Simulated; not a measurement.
# MnGa3: a scan of the volume

This session on MnGa3 sets out to follow energy and moments against volume.

Program: an electronic-structure code. Level of theory: DFT PBE, scalar-relativistic, plane waves, PAW. These are calculated values, not measurements.

2 further runs of the same task are left out: 2 set aside as unsound or not needed.

### Step 1. The starting structure

The structure is cubic, space group Fm-3m (No. 225). The conventional cell has a = 6.493 Å, b = 6.493 Å, c = 6.493 Å, α = 90.00°, β = 90.00°, γ = 90.00°. Ga (site symmetry -43m) has 4 Ga at 2.81 Å and 4 Mn at 2.81 Å as nearest neighbours. Ga (site symmetry m-3m) has 8 Ga at 2.81 Å as nearest neighbours. Mn (site symmetry m-3m) has 8 Ga at 2.81 Å as nearest neighbours.

Structure file:

```xyz
4
Lattice="0.0000 3.2467 3.2467 3.2467 0.0000 3.2467 3.2467 3.2467 0.0000" Properties=species:S:1:pos:R:3 pbc="T T T"
Ga    1.6234    1.6234    1.6234
Ga    4.8701    4.8701    4.8701
Ga    3.2467    3.2467    3.2467
Mn    0.0000    0.0000    0.0000
```

It is the result of an earlier relaxation at this level (volume 17.11 Å³/atom; gap on the mesh: none (metal), site moments up to 3.7 μB).

The structure is invented: a known structure type filled with these elements, not a reported compound.

### Step 2. V/V0 = 0.8, start: ferromagnetic

Input file input.yaml:

```yaml
crystal:
  lattice:
    - [0.0, 3.0139721101, 3.0139721101]
    - [3.0139721101, 0.0, 3.0139721101]
    - [3.0139721101, 3.0139721101, 0.0]
  atoms:
    - { symbol: Ga, position: [0.25, 0.25, 0.25] }
    - { symbol: Ga, position: [0.75, 0.75, 0.75] }
    - { symbol: Ga, position: [0.5, 0.5, 0.5] }
    - { symbol: Mn, position: [0.0, 0.0, 0.0], spin: 4.0 }
basis:
  ecutwfc: 420
kpoints:
  mp_grid: { grid: [12, 12, 12] }
hamiltonian:
  xc: pbe
scf:
  occupations: { method: gaussian, width: 0.1 }
  lower_state_search: "off"
output:
  forces: true
  stress: true
  eigenvalues: true
  populations: true
magnetization:
  spin_polarized: true
```

The run is started by

```
$ dft run input.yaml --threads 1 --pin off --max-ram 2560MiB --backend cpu --events-out ev --progress --plain --runs-dir out
```

Standard output:

```text
Warning: RAYON_NUM_THREADS=1 ignored (pool sized by the plan → 1); use --threads N
Engine: dft, x86_64-unknown-linux-gnu
Pseudopotentials: kind: paw
Pseudopotential: Ga, paw, valence charge 13, recommended cutoff 420 eV (normal), Ga.paw
Pseudopotential: Mn, paw, valence charge 15, recommended cutoff 420 eV (normal), Mn.paw
Functional definition: PBE
  parameter kappa = 0.804
  parameter beta = 0.06672455060314922
  exchange = pbe_x(kappa = kappa, mu = beta*pi^2/3)
  correlation = pbe_c(beta = beta)
Crystal: 4 atoms, lattice volume = 54.758 Å³
Basis set: ecut = 420 eV, 1067 PW (Γ), exchange–correlation on 60×60×60 points (8 copies of the dense FFT grid, shifted against one another)
Bands: 35, of which v1, the nominal top of the filled ones, is band 27 counted from 1 (26 counted from 0)
Symmetry: 48 space group operations
Space group: Fm-3m (ITA 225), of the structure as read, at distance tolerance 3.8e-5 Å
Magnetic group: BNS 225.116 (UNI 1618), of the structure as read, at distance tolerance 3.8e-5 Å
k-points: 72 of 1728
Non-local potential: Ga, projectors of the file, l = 0: 2, l = 1: 2, l = 2: 3, l = 3: 1
Non-local potential: Mn, projectors of the file, l = 0: 3, l = 1: 2, l = 2: 3, l = 3: 1
PAW form: soft (Blöchl's): semilocal exchange-correlation on the pseudo side does not see the compensation charge
PAW one-centre angular grid: Ga, 590 points (default); XC on 64 Gauss nodes
PAW one-centre angular grid: Mn, 590 points (default); XC on 64 Gauss nodes
Initial density: superposition of atomic densities (chi_scale 0.1, normalization cell)
Starting moments: Σ|m| = 4 μB on 1 of 4 sites
Initial wavefunctions: pseudopotential atomic-orbital guess
Functional: x = pbe(κ = 0.804, μ = 0.2195149727645171), c = pbe(β = 0.06672455060314922)
SCF iter   1: F=—  HF=-15247.149043 eV  |F-HF|=—  |Δ(HF+E_count)|=         —  Δρ=1.05e-1 (↑2.08e-2 ↓1.05e-1)  dr2=9.02e0  dr2_m=1.32e0  M=2.617 μB ∫|m|=2.828 μB  β_m=0.30  ethr=3.10e-3  ⟨swp⟩=5.1  Hψ=17460  notcnv=0  defer=2
preconditioner: auto → Kerker (q_TF=auto, 2.722 Å⁻¹)  [metal: Δε(μ)=0.008 eV  Ē_g=14.441 eV  σ=0.100 eV  W_gap=0.04  n_scr=14 (ndim 8)  ℏωp=34.0 eV  f_vac=0.000  D(μ)=5.57/eV (n_scr^D=64)]
spin=Collinear: Kerker preconditioning applied to the charge; magnetization (m = ρ↑ − ρ↓) channel mixes plain (no charge-response kernel on spin).
SCF iter   2: F=—  HF=-15246.563564 eV  |F-HF|=—  |Δ(HF+E_count)|=   5.85e-1  Δρ=5.28e-2 (↑5.28e-2 ↓1.32e-2)  dr2=1.23e0  dr2_m=3.41e-1  M=3.482 μB ∫|m|=3.639 μB  β_m=0.30  ethr=3.10e-3  ⟨swp⟩=3.0  Hψ=11373  notcnv=0  defer=275
SCF iter   3: F=—  HF=-15246.387109 eV  |F-HF|=—  |Δ(HF+E_count)|=   1.76e-1  Δρ=2.61e-2 (↑2.61e-2 ↓2.44e-2)  dr2=2.77e-1  dr2_m=2.67e-1  M=3.415 μB ∫|m|=3.555 μB  β_m=0.30  ethr=2.27e-3  ⟨swp⟩=2.5  Hψ=7434  notcnv=0  defer=279
Mixer restart at iter 3: flushing history
spin-set hold released at iteration 3 (the charge has settled, or the pull on large starting moments outlasts its swing): the magnetisation degrees of freedom join the quasi-Newton model from the next iteration; the mixer history was flushed
SCF iter   4: F=—  HF=-15246.373470 eV  |F-HF|=—  |Δ(HF+E_count)|=   1.36e-2  Δρ=2.17e-2 (↑2.09e-2 ↓2.17e-2)  dr2=2.00e-1  dr2_m=1.93e-1  M=3.333 μB ∫|m|=3.490 μB  β_m=0.46  ethr=5.13e-4  ⟨swp⟩=1.9  Hψ=5402  notcnv=0  defer=281
SCF iter   5: F=—  HF=-15246.399279 eV  |F-HF|=—  |Δ(HF+E_count)|=   2.58e-2  Δρ=1.86e-2 (↑1.86e-2 ↓5.64e-3)  dr2=2.56e-1  dr2_m=2.23e-2  M=3.153 μB ∫|m|=3.357 μB  β_m=0.44  ethr=3.70e-4  ⟨swp⟩=2.9  Hψ=8926  notcnv=0  defer=281
SCF iter   6: F=—  HF=-15246.386275 eV  |F-HF|=—  |Δ(HF+E_count)|=   1.30e-2  Δρ=5.53e-3 (↑4.56e-3 ↓5.53e-3)  dr2=4.02e-3  dr2_m=1.15e-2  M=2.881 μB ∫|m|=3.132 μB  β_m=0.72  ethr=3.70e-4  ⟨swp⟩=2.4  Hψ=8422  notcnv=0  defer=278
SCF iter   7: F=—  HF=-15246.395759 eV  |F-HF|=—  |Δ(HF+E_count)|=   9.48e-3  Δρ=2.91e-3 (↑2.80e-3 ↓2.91e-3)  dr2=4.03e-3  dr2_m=2.97e-3  M=2.738 μB ∫|m|=3.002 μB  β_m=0.86  ethr=7.44e-6  ⟨swp⟩=2.0  Hψ=9294  notcnv=0  defer=275
SCF iter   8: F=—  HF=-15246.399147 eV  |F-HF|=—  |Δ(HF+E_count)|=   3.39e-3  Δρ=3.26e-3 (↑1.31e-3 ↓3.26e-3)  dr2=9.82e-3  dr2_m=7.00e-4  M=2.611 μB ∫|m|=2.878 μB  β_m=0.85  ethr=7.44e-6  ⟨swp⟩=2.0  Hψ=8631  notcnv=0  defer=274
SCF iter   9: F=—  HF=-15246.398148 eV  |F-HF|=—  |Δ(HF+E_count)|=   9.99e-4  Δρ=5.86e-4 (↑5.86e-4 ↓5.64e-4)  dr2=6.04e-4  dr2_m=5.04e-6  M=2.608 μB ∫|m|=2.868 μB  β_m=0.84  ethr=7.44e-6  ⟨swp⟩=2.0  Hψ=7800  notcnv=0  defer=274
SCF iter  10: F=—  HF=-15246.397958 eV  |F-HF|=—  |Δ(HF+E_count)|=   1.90e-4  Δρ=6.43e-4 (↑6.43e-4 ↓2.78e-4)  dr2=4.17e-4  dr2_m=1.95e-5  M=2.626 μB ∫|m|=2.882 μB  β_m=0.92  ethr=1.12e-6  ⟨swp⟩=2.0  Hψ=8441  notcnv=0  defer=274
SCF iter  11: F=—  HF=-15246.397955 eV  |F-HF|=—  |Δ(HF+E_count)|=   2.54e-6  Δρ=1.20e-4 (↑5.54e-5 ↓1.20e-4)  dr2=1.38e-5  dr2_m=1.41e-6  M=2.610 μB ∫|m|=2.866 μB  β_m=0.80  ethr=7.72e-7  ⟨swp⟩=1.5  Hψ=4923  notcnv=0  defer=274
SCF iter  12: F=—  HF=-15246.397960 eV  |F-HF|=—  |Δ(HF+E_count)|=   4.62e-6  Δρ=1.83e-5 (↑1.83e-5 ↓1.57e-5)  dr2=1.96e-7  dr2_m=7.68e-8  M=2.611 μB ∫|m|=2.866 μB  β_m=0.82  ethr=2.56e-8  ⟨swp⟩=2.5  Hψ=7343  notcnv=0  defer=274
SCF iter  13: F=—  HF=-15246.397960 eV  |F-HF|=—  |Δ(HF+E_count)|=   9.56e-8  Δρ=8.69e-6 (↑8.69e-6 ↓6.37e-6)  dr2=8.69e-8  dr2_m=5.95e-9  M=2.611 μB ∫|m|=2.867 μB  β_m=0.74  ethr=1.85e-10  ⟨swp⟩=9.5  Hψ=25345  notcnv=0
iter 14 met the thresholds in force, and the SCF goes on: an eigenvalue changes by 1.54 meV, over its tolerance of 0.50 meV (output.eigenvalues, Limitations)
SCF iter  14: F=-15246.397960 eV  HF=-15246.397960 eV  |F-HF|=6.42e-8  |Δ(HF+E_count)|=   3.71e-8  Δρ=8.14e-6 (↑3.43e-6 ↓8.14e-6)  dr2=7.56e-8  dr2_m=5.50e-9  M=2.611 μB ∫|m|=2.867 μB  β_m=0.78  ethr=1.61e-10  ⟨swp⟩=4.1  Hψ=16098  notcnv=0
SCF iter  15: F=-15246.397960 eV  HF=-15246.397960 eV  |F-HF|=4.09e-9  |Δ(HF+E_count)|=   2.42e-9  Δρ=1.60e-6 (↑8.85e-7 ↓1.60e-6)  dr2=4.32e-9  dr2_m=1.06e-10  M=2.611 μB ∫|m|=2.867 μB  ethr=1.40e-10  ⟨swp⟩=2.7  Hψ=14345  notcnv=0
SCF 1 converged in 15 iterations: F = -15246.397960 eV  dr2 = 4.32e-9
SCF converged after 15 iterations
an eigenvalue changed by more than its tolerance at an iteration that met the thresholds in force, so the SCF went on 1 time: the last check found none over its tolerance
Magnetization: 2.6111 μB (28.3055 up, 25.6945 down)
Absolute magnetization: 2.8566 μB (∫|ρ↑−ρ↓|, with the PAW one-centre terms)
Spin contamination: 0.1530 ħ² per cell (⟨S²⟩ above its minimum at these occupations)
Per-site moments (μB) at R_I (Å): [(-0.02720218887792891, 1.0766977706283107), (-0.02720218887792907, 1.0766977706283103), (0.010794249390317043, 1.0766977706283105), (2.49258594162822, 1.0766977706283103)]
Free energy (F): -15246.397960 eV
Harris-Foulkes:  -15246.397960 eV  (|F-HF|=4.09e-9)
Internal energy: -15246.377813 eV  (E = F + TS)
E sigma→0 (E₀):  -15246.387886 eV
Entropy (-TS):   -0.020147 eV (-5.037 meV/atom)
Fermi energy:    15.131867 eV
--- Per-component energies (eV) ---
  E_band       = -150.686097
  E_kinetic    = 662.616540
  E_local      = -6492.904213  (includes V_loc(G=0)·N_el)
  E_nonlocal   = 1516.082231
  E_hartree    = 3008.693198
  E_xc         = -326.489740
  E_vxc        = -326.685225  (∫ρ·V_xc dr)
  E_paw        = -7263.634324  (= ΣΔE_a)
  E_vpaw       = -1527.183107  (= ΣTr[D̂ρ^β])
  E_aug_tail   = -0.000320  (compensation charges beyond the density's cutoff)
  E_ewald      = -6350.741185
  E_smearing   = -0.020147  (= −TS)
  E_closure    = 0.000000  (closes the sum)
  Σ components = -15246.397960   (vs F -15246.397960, Δ=0.00e0)
--- Forces (eV/Å), atoms counted from 1 ---
  atom   1  Ga     0.00000000    -0.00000000    -0.00000000
  atom   2  Ga     0.00000000    -0.00000000    -0.00000000
  atom   3  Ga     0.00000000    -0.00000000    -0.00000000
  atom   4  Mn    -0.00000000     0.00000000     0.00000000
  max |Σ_I F_I| component: 1.27e-17 eV/Å
--- Stress (GPa, compression-positive) ---
       18.001682       0.000000      -0.000000
       -0.000000      18.001682      -0.000000
        0.000000      -0.000000      18.001682
  P = ⅓ Tr σ = 18.0017 GPa (180.017 kbar)
--- Band table (eV; the first three rows and the last of 144) ---
  k-point 0 ↑: bands = ["-65.1072", "-33.8968", "-33.8968", "-33.8968", "-0.4662", "-0.4662", "-0.3956", "-0.3956", "-0.3956", "-0.1617", "-0.1617", "-0.1617", "0.0286", "0.0286", "0.1384", "0.1384", "0.1384", "0.1796", "0.1796", "2.2529", "11.7077", "11.7077", "11.7077", "12.9098", "12.9098", "14.1654", "15.5435", "15.5435", "15.5435", "16.5040", "17.6914", "17.6914", "17.6914", "18.8517", "18.8517"]
  k-point 1 ↑: bands = ["-65.1072", "-33.8969", "-33.8968", "-33.8968", "-0.4590", "-0.4590", "-0.4025", "-0.4003", "-0.4003", "-0.1551", "-0.1551", "-0.1478", "0.0280", "0.0280", "0.1291", "0.1329", "0.1329", "0.1788", "0.1788", "2.3423", "11.2950", "11.7144", "11.7144", "12.8382", "12.8382", "14.4034", "14.7100", "15.5956", "15.5956", "16.8958", "17.6327", "17.6327", "17.9650", "18.8353", "18.8353"]
  k-point 2 ↑: bands = ["-65.1072", "-33.8972", "-33.8968", "-33.8968", "-0.4388", "-0.4388", "-0.4167", "-0.4120", "-0.4120", "-0.1375", "-0.1375", "-0.1136", "0.0255", "0.0255", "0.1017", "0.1186", "0.1186", "0.1758", "0.1758", "2.6115", "10.3147", "11.7057", "11.7057", "12.7139", "12.7139", "13.8497", "14.7267", "15.6865", "15.6865", "16.6691", "17.2838", "17.2838", "18.7867", "19.1316", "19.1316"]
  k-point 71 ↓: bands = ["-62.4458", "-31.2876", "-31.2876", "-31.2871", "-0.4568", "-0.4568", "-0.4496", "-0.3562", "-0.2873", "-0.1093", "-0.0969", "-0.0969", "-0.0061", "0.0098", "0.0528", "0.0528", "0.1171", "0.1171", "0.2068", "6.9548", "7.3522", "7.3522", "9.4306", "14.0124", "14.0124", "15.0716", "15.3814", "16.1646", "17.7068", "18.2228", "18.2228", "19.5307", "22.7069", "24.3181", "24.3181"]
--- Löwdin populations: 4 sites ---
  site symbol       q [e]    m [muB]
     0     Ga     13.1940    -0.0363
     1     Ga     13.1940    -0.0363
     2     Ga     13.0816     0.0094
     3     Mn     14.3689     2.6532
  spilling = 0.002991 (of n_electrons = 54.000000)
```

Run time: 13 s. Hardware: 1 thread of Intel Xeon 6975P-C (Granite Rapids), shared host; peak memory 0.53 GiB.

Result: -3811.5970 eV/atom at zero smearing, pressure 18.00 GPa and no gap on the mesh. Site moments in spheres: Mn +2.49 μB; cell moment 2.61 μB.

### Step 3. V/V0 = 0.86, start: ferromagnetic

Edit input.yaml of step 2 so:

```diff
@@ -2,5 +2,5 @@
   lattice:
-    - [0.0, 3.0139721101, 3.0139721101]
-    - [3.0139721101, 0.0, 3.0139721101]
-    - [3.0139721101, 3.0139721101, 0.0]
+    - [0.0, 3.0875124486, 3.0875124486]
+    - [3.0875124486, 0.0, 3.0875124486]
+    - [3.0875124486, 3.0875124486, 0.0]
   atoms:
@@ -24,2 +24,6 @@
   populations: true
+  write_density: true
+  write_potential: true
+  elf: true
+  volumetric_format: npy
 magnetization:
```

The run is started by

```
$ dft run input.yaml --threads 1 --pin off --max-ram 2560MiB --backend cpu --events-out ev --progress --plain --runs-dir out
```

Standard output, shortened:

```text
[...]
SCF converged after 12 iterations
Magnetization: 3.5094 μB (28.7547 up, 25.2453 down)
Absolute magnetization: 3.6578 μB (∫|ρ↑−ρ↓|, with the PAW one-centre terms)
Spin contamination: 0.1907 ħ² per cell (⟨S²⟩ above its minimum at these occupations)
[...]
       12.887535      -0.000000       0.000000
        0.000000      12.887535       0.000000
       -0.000000      -0.000000      12.887535
  P = ⅓ Tr σ = 12.8875 GPa (128.875 kbar)
--- Band table (eV; the first three rows and the last of 144) ---
[...]
--- Löwdin populations: 4 sites ---
  site symbol       q [e]    m [muB]
     0     Ga     13.2630     0.0026
     1     Ga     13.2630     0.0026
     2     Ga     13.1110     0.0402
     3     Mn     14.2040     3.4372
  spilling = 0.002944 (of n_electrons = 54.000000)
```

Run time: 12 s. Hardware: 1 thread of Intel Xeon 6975P-C (Granite Rapids), shared host; peak memory 0.54 GiB.

By site:

| atom | moment in the atom's sphere (μB) | Löwdin electrons |
| --- | --- | --- |
| Ga1 | 0.00 | 13.26 |
| Ga2 | 0.00 | 13.26 |
| Ga3 | 0.03 | 13.11 |
| Mn4 | 3.27 | 14.20 |

The Löwdin counts miss 0.16 of the 54 electrons, which the atomic orbitals do not span, so they are no charges.

Axes a, b and c in the maps are those of this run's conventional cell (a, b, c = 6.175, 6.175, 6.175 Å).

Density in a lattice plane of the grid's cell (edges 6.18 and 6.18 Å, at 0.000 of the third edge), which holds Ga and Mn.

Ten even steps from ' ' (0.16 e/Å³) to '@' (52.12 e/Å³):
```
--::                  ::--::                  ::
                                                
                                                
                                                
                                                
                                                
                                                
                                                
--::                  ::--::                  ::
@@==                ..--++--..                ==
--::                  ::--::                  ::
                                                
                                                
                                                
                                                
                                                
                                                
                                                
--::                  ::--::                  ::
++--..                ==@@==                ..--
```
Columns run along the first of these edges and rows up along the second, over one cell in 24 and 20 even steps from the bottom left corner. Atoms in the plane (fractional): Ga at (0.00, 0.50), Ga at (0.50, 0.00), Mn at (0.00, 0.00), Mn at (0.50, 0.50).

ELF in the same plane.

Ten even steps from '0' (0.06) to '9' (0.91):
```
875211222210001222211257
542112232221112223221124
111122223322222332222111
111222222332223322222211
222222222222222222222222
223322222211111222222332
222332222111111122223322
112223221124542112232221
001222211257875211222210
500222210269996201222200
001222211257875211222210
112223221124542112232221
222332222111111122223322
223322222211111222222332
222222222222222222222222
111222222332223322222211
111122223322222332222111
542112232221112223221124
875211222210001222211257
996201222200500222210269
```
Columns run along the first of these edges and rows up along the second, over one cell in 24 and 20 even steps from the bottom left corner. Atoms in the plane (fractional): Ga at (0.00, 0.50), Ga at (0.50, 0.00), Mn at (0.00, 0.00), Mn at (0.50, 0.50).

Both are smooth fields of the valence electrons: close to the nuclei they are not physical.

Spin density (up less down) in a lattice plane of the grid's cell (edges 6.18 and 6.18 Å, at 0.000 of the third edge), which holds Ga and Mn.

Ten even steps from '0' (-0.08 e/Å³) to '9' (6.69 e/Å³):
```
531000000000000000000013
110000000000000000000001
000000000000000000000000
000000000000000000000000
000000000000000000000000
000000000000000000000000
000000000000000000000000
000000000001110000000000
000000000013531000000000
000000000026962000000000
000000000013531000000000
000000000001110000000000
000000000000000000000000
000000000000000000000000
000000000000000000000000
000000000000000000000000
000000000000000000000000
110000000000000000000001
531000000000000000000013
962000000000000000000026
```
Columns run along the first of these edges and rows up along the second, over one cell in 24 and 20 even steps from the bottom left corner. Atoms in the plane (fractional): Ga at (0.00, 0.50), Ga at (0.50, 0.00), Mn at (0.00, 0.00), Mn at (0.50, 0.50).

Result: -3811.6965 eV/atom at zero smearing, pressure 12.89 GPa and no gap on the mesh. Site moments in spheres: Mn +3.27 μB; cell moment 3.51 μB.

(Part 1 of 4 ends here.)
